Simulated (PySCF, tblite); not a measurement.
# C15H16BF4I: electronic excitations, NMR shifts, part 2 of 2

tblite 0.8.0 and PySCF 2.14.0. Atoms count from 0. Earlier steps stand in the parts before.

## 5. NMR shifts: GIAO B97-D/pcSseg-1 I:def2-SVP

Job settings and geometry (Å):

```
{"job": {"kind": "nmr", "basis": {"default": "pcSseg-1", "I": "def2-SVP"}, "pop": false, "xc": "B97-D"}, "charge": 0, "multiplicity": 1}
C     -4.694383     0.466482    -1.352613
C     -3.299543     0.955979    -1.754506
C     -2.918060     0.462726    -3.151242
C     -2.281482     0.514928    -0.735176
C     -1.689476     1.442693     0.113515
C     -0.724890     1.066208     1.030641
C     -0.366580    -0.263534     1.079988
I      1.204860    -0.867135     2.423479
C      3.276184    -0.705394     1.841960
C      3.883777    -1.803171     1.271602
C      5.206894    -1.681759     0.880145
C      5.883116    -0.487759     1.062996
C      5.245409     0.593081     1.648094
C      3.924299     0.493043     2.051082
C     -0.947088    -1.225310     0.279739
C     -1.910426    -0.821064    -0.624659
F      3.263722     0.250153    -1.467243
B      2.006630     0.182679    -0.937375
F      1.773298    -1.127333    -0.458598
F      1.020838     0.516402    -1.826295
F      1.925784     1.032337     0.183824
H     -5.432284     0.808579    -2.074443
H     -4.965236     0.851632    -0.371509
H     -4.725882    -0.619859    -1.315138
H     -3.312755     2.050613    -1.769416
H     -3.047393    -0.613099    -3.234191
H     -1.877437     0.700915    -3.356639
H     -3.544619     0.939337    -3.901604
H     -1.957007     2.486485     0.039953
H     -0.237635     1.801580     1.649869
H      3.336699    -2.714267     1.093985
H      5.697085    -2.520704     0.410704
H      6.906717    -0.394349     0.734037
H      5.765349     1.529596     1.777137
H      3.408947     1.340423     2.472824
H     -0.629558    -2.254677     0.322103
H     -2.347419    -1.560243    -1.277347
```

Level: GIAO B97-D/pcSseg-1 I:def2-SVP NMR shielding, scalar relativity only through core potentials, gas phase.

The program printed:

```text
start: PBE on a coarse grid of 137934 points
cycle   1  E = -1292.6215008493  dE = -1.942e+01  |g| = 5.149e+00  |ddm| = 1.256e+01
cycle   2  E = -732.6862198619  dE =  5.599e+02  |g| = 2.837e+01  |ddm| = 2.931e+02
cycle   3  E = -1251.8303948439  dE = -5.191e+02  |g| = 9.168e+00  |ddm| = 2.804e+02
cycle   4  E = -1288.8791494782  dE = -3.705e+01  |g| = 4.975e+00  |ddm| = 3.862e+01
cycle   5  E = -1266.9714041112  dE =  2.191e+01  |g| = 7.439e+00  |ddm| = 2.956e+01
cycle   6  E = -1296.0740362565  dE = -2.910e+01  |g| = 3.340e+00  |ddm| = 2.903e+01
cycle   7  E = -1293.9335399335  dE =  2.140e+00  |g| = 4.168e+00  |ddm| = 7.058e+00
cycle   8  E = -1301.4421032318  dE = -7.509e+00  |g| = 1.224e+00  |ddm| = 5.154e+00
cycle   9  E = -1301.7304804962  dE = -2.884e-01  |g| = 9.406e-01  |ddm| = 2.500e+00
cycle  10  E = -1301.9620628942  dE = -2.316e-01  |g| = 3.330e-01  |ddm| = 1.200e+00
cycle  11  E = -1301.9773827817  dE = -1.532e-02  |g| = 2.544e-01  |ddm| = 5.948e-01
cycle  12  E = -1301.9936301332  dE = -1.625e-02  |g| = 6.918e-02  |ddm| = 2.950e-01
cycle  13  E = -1301.9944817202  dE = -8.516e-04  |g| = 4.986e-02  |ddm| = 1.222e-01
cycle  14  E = -1301.9951630491  dE = -6.813e-04  |g| = 1.110e-02  |ddm| = 5.399e-02
cycle  15  E = -1301.9951904515  dE = -2.740e-05  |g| = 7.878e-03  |ddm| = 2.319e-02
final grid: 290780 points
cycle  16  E = -1302.9856190789  dE = -1.386e-03  |g| = 1.696e-01  |ddm| = 4.276e-01
cycle  17  E = -1302.9782621594  dE =  7.357e-03  |g| = 2.733e-01  |ddm| = 3.194e-01
cycle  18  E = -1302.9897959811  dE = -1.153e-02  |g| = 2.285e-02  |ddm| = 2.070e-01
cycle  19  E = -1302.9899124559  dE = -1.165e-04  |g| = 9.865e-03  |ddm| = 3.490e-02
cycle  20  E = -1302.9899351502  dE = -2.269e-05  |g| = 3.420e-03  |ddm| = 1.344e-02
cycle  21  E = -1302.9899384055  dE = -3.255e-06  |g| = 8.023e-04  |ddm| = 4.533e-03
cycle  22  E = -1302.9899384922  dE = -8.660e-08  |g| = 4.300e-04  |ddm| = 1.335e-03
cycle  23  E = -1302.9899382850  dE =  2.072e-07  |g| = 1.511e-04  |ddm| = 5.933e-04
cycle  24  E = -1302.9899361253  dE =  2.160e-06  |g| = 3.592e-05  |ddm| = 2.140e-04
converged SCF energy = -1302.9899361253

GIAO shielding tensors (ppm)
atom      isotropic    diamagn.    paramagn.     s11        s22        s33       span
  0 C      152.239     243.988     -91.749    136.862    142.377    177.478     40.616
  1 C      139.539     244.797    -105.258    130.610    134.028    153.979     23.369
  2 C      156.995     248.260     -91.265    142.834    149.995    178.157     35.322
  3 C       24.987     266.872    -241.885    -57.741    -33.863    166.567    224.309
  4 C       50.859     256.514    -205.655    -36.414     49.235    139.757    176.171
  5 C       44.524     256.697    -212.173    -38.347     31.430    140.490    178.837
  6 C       11.324     270.453    -259.130    -24.721      4.794     53.898     78.618
  7 I          nan         nan         nan        nan        nan        nan        nan
  8 C        8.534     263.445    -254.911    -32.199      1.776     56.026     88.224
  9 C       45.488     251.451    -205.963    -38.017     31.478    143.002    181.019
 10 C       50.590     252.132    -201.542    -45.615     38.943    158.443    204.058
 11 C       49.407     251.294    -201.887    -56.068     30.613    173.675    229.743
 12 C       51.038     252.257    -201.218    -44.979     39.608    158.486    203.466
 13 C       44.770     251.415    -206.645    -39.630     31.753    142.187    181.817
 14 C       45.430     256.561    -211.131    -37.904     33.117    141.079    178.983
 15 C       54.189     258.322    -204.134    -38.667     40.313    160.921    199.588
 16 F      339.318     476.640    -137.322    306.291    321.443    390.221     83.930
 17 B      102.303     197.220     -94.917     91.899    102.701    112.308     20.408
 18 F      262.594     487.385    -224.791    224.301    265.644    297.836     73.535
 19 F      344.204     480.727    -136.522    314.419    328.861    389.333     74.914
 20 F      269.126     487.253    -218.127    234.992    274.791    297.595     62.602
 21 H       30.405      25.076       5.328     26.693     27.054     37.468     10.775
 22 H       30.519      28.420       2.099     26.315     29.143     36.100      9.784
 23 H       30.818      29.506       1.313     26.844     30.749     34.862      8.018
 24 H       29.119      33.490      -4.371     25.359     28.673     33.325      7.966
 25 H       30.590      32.465      -1.875     26.898     30.210     34.662      7.765
 26 H       30.114      33.403      -3.289     25.301     30.115     34.926      9.625
 27 H       30.527      27.892       2.635     26.352     27.719     37.511     11.160
 28 H       24.559      36.464     -11.905     20.817     24.021     28.840      8.023
 29 H       24.058      36.280     -12.222     19.745     22.356     30.073     10.328
 30 H       23.967      34.728     -10.761     19.908     21.524     30.469     10.562
 31 H       24.348      28.003      -3.656     20.976     24.561     27.506      6.530
 32 H       24.292      25.147      -0.855     21.214     25.357     26.304      5.089
 33 H       24.368      28.174      -3.807     20.972     24.602     27.528      6.556
 34 H       23.957      34.731     -10.774     19.832     21.513     30.525     10.692
 35 H       24.033      36.264     -12.231     19.568     22.276     30.254     10.687
 36 H       24.443      37.509     -13.066     20.414     22.495     30.421     10.007
```

It took 2.1 min on 1 thread of Arm Neoverse N1, shared host; peak memory 0.64 GiB.

Shifts follow as δ = σ(reference) − σ, with reference shieldings (ppm) from runs at the same level and on the same kind of geometry: 1H TMS 31.85, 13C TMS 181.8, 19F CFCl3 148.0, 11B BF3·OEt2 97.6. The references are single molecules in the gas phase, so shifts against H2O, NH3, PH3, H3PO4 or CFCl3 are not on the usual liquid scales and can be off by tens of ppm. Atoms listed in one row are averaged.

```csv
atoms,environment,σ (ppm),δ (ppm)
C8,substituted aromatic carbon,8.5,173.2
C6,substituted aromatic carbon,11.3,170.4
C3,substituted aromatic carbon,25.0,156.8
"C5, C14",aromatic CH,45.0,136.8
"C9, C13",aromatic CH,45.1,136.6
C11,aromatic CH,49.4,132.4
"C10, C12",aromatic CH,50.8,131.0
"C4, C15",aromatic CH,52.5,129.2
C1,sp3 CH on an aromatic ring,139.5,42.2
"C0, C2",methyl carbon,154.6,27.1
"H30, H34",hydrogen on an aromatic CH,23.96,7.89
"H29, H35",hydrogen on an aromatic CH,24.05,7.80
H32,hydrogen on an aromatic CH,24.29,7.56
"H31, H33",hydrogen on an aromatic CH,24.36,7.49
"H28, H36",hydrogen on an aromatic CH,24.50,7.35
H24,hydrogen on an sp3 CH on an aromatic ring,29.12,2.73
"H21, H22, H23, H25, H26, H27",hydrogen on a methyl carbon,30.50,1.35
"F16, F18, F19, F20",fluorine bonded to B,303.8,-155.8
B17,boron bonded to 4 F,102.3,-4.7
```

Atoms past Kr carry core potentials, so their printed shieldings have no meaning and are left out of the table.

Ring of atoms C3, C4, C5, C6, C14, C15: NICS(0) -9.5, NICS(1) -10.2, NICS(1)zz -26.1 ppm (means of both faces).

Ring of atoms C8, C9, C10, C11, C12, C13: NICS(0) -9.8, NICS(1) -10.6, NICS(1)zz -27.6 ppm (means of both faces).

## 6. Summary of results

This closing draws on all 2 parts.

```
                                                                           quantity                                                                   value
                                          strongest single infrared mode (GFN2-xTB)                                                    980 cm⁻¹, 390 km/mol
                                                       zero-point energy (GFN2-xTB)                                                          170.7 kcal/mol
                                                     lowest singlet (PBE0/def2-SVP)                                             3.53 eV (351 nm), f = 0.079
                                           brightest single state of those computed                                             state 8, 4.99 eV, f = 0.158
                                                                     lowest triplet                                                                 3.07 eV
                                              surface potential, least and greatest                                                      -2.63 V and 1.59 V
  13C shifts against TMS (B97-D/def2-SVP+pcSseg-1, means over atoms taken as alike)  173.2, 170.4, 156.8, 136.8, 136.6, 132.4, 131.0, 129.2, 42.2, 27.1 ppm
   1H shifts against TMS (B97-D/def2-SVP+pcSseg-1, means over atoms taken as alike)                            7.89, 7.80, 7.56, 7.49, 7.35, 2.73, 1.35 ppm
19F shifts against CFCl3 (B97-D/def2-SVP+pcSseg-1, means over atoms taken as alike)                                                              -155.8 ppm
                              11B shifts against BF3·OEt2 (B97-D/def2-SVP+pcSseg-1)                                                                -4.7 ppm
```

The lowest mode is slightly imaginary (13i cm⁻¹), a soft motion within the noise of the Hessian, so the minimum is not strictly shown. The strongest single mode, at 980 cm⁻¹, moves mainly B17. Unscaled tight-binding wavenumbers are off by several per cent, some by more. Its intensities can rank the bands wrongly. The lowest singlet, at 3.53 eV, is HOMO→LUMO 0.95 and is bright; of the 8 states computed, the strongest absorption comes from state 8 at 4.99 eV (the last computed, so partners may be missing). The lowest triplet lies 0.47 eV below the lowest singlet (triplets in Tamm-Dancoff, singlets in full TDDFT). Spin-orbit coupling, left out, mixes singlets and triplets in elements this heavy. At PBE0/def2-SVP, counted by nearest atom on the grid, the HOMO lies on C3, C6 about 22 % each; C15 12 %, the LUMO on I7 31 %; C6, C8 about 20 % each. C6, C8 stand next to heavy halogen, whose spin-orbit shielding this run leaves out, so the computed shift lies too far downfield, most of all for carbon beside Br or I. NICS(1)zz of -26 ppm above the planar ring from C3 marks a diatropic (aromatic) ring current. NICS(1)zz of -28 ppm above the planar ring from C8 marks a diatropic (aromatic) ring current.
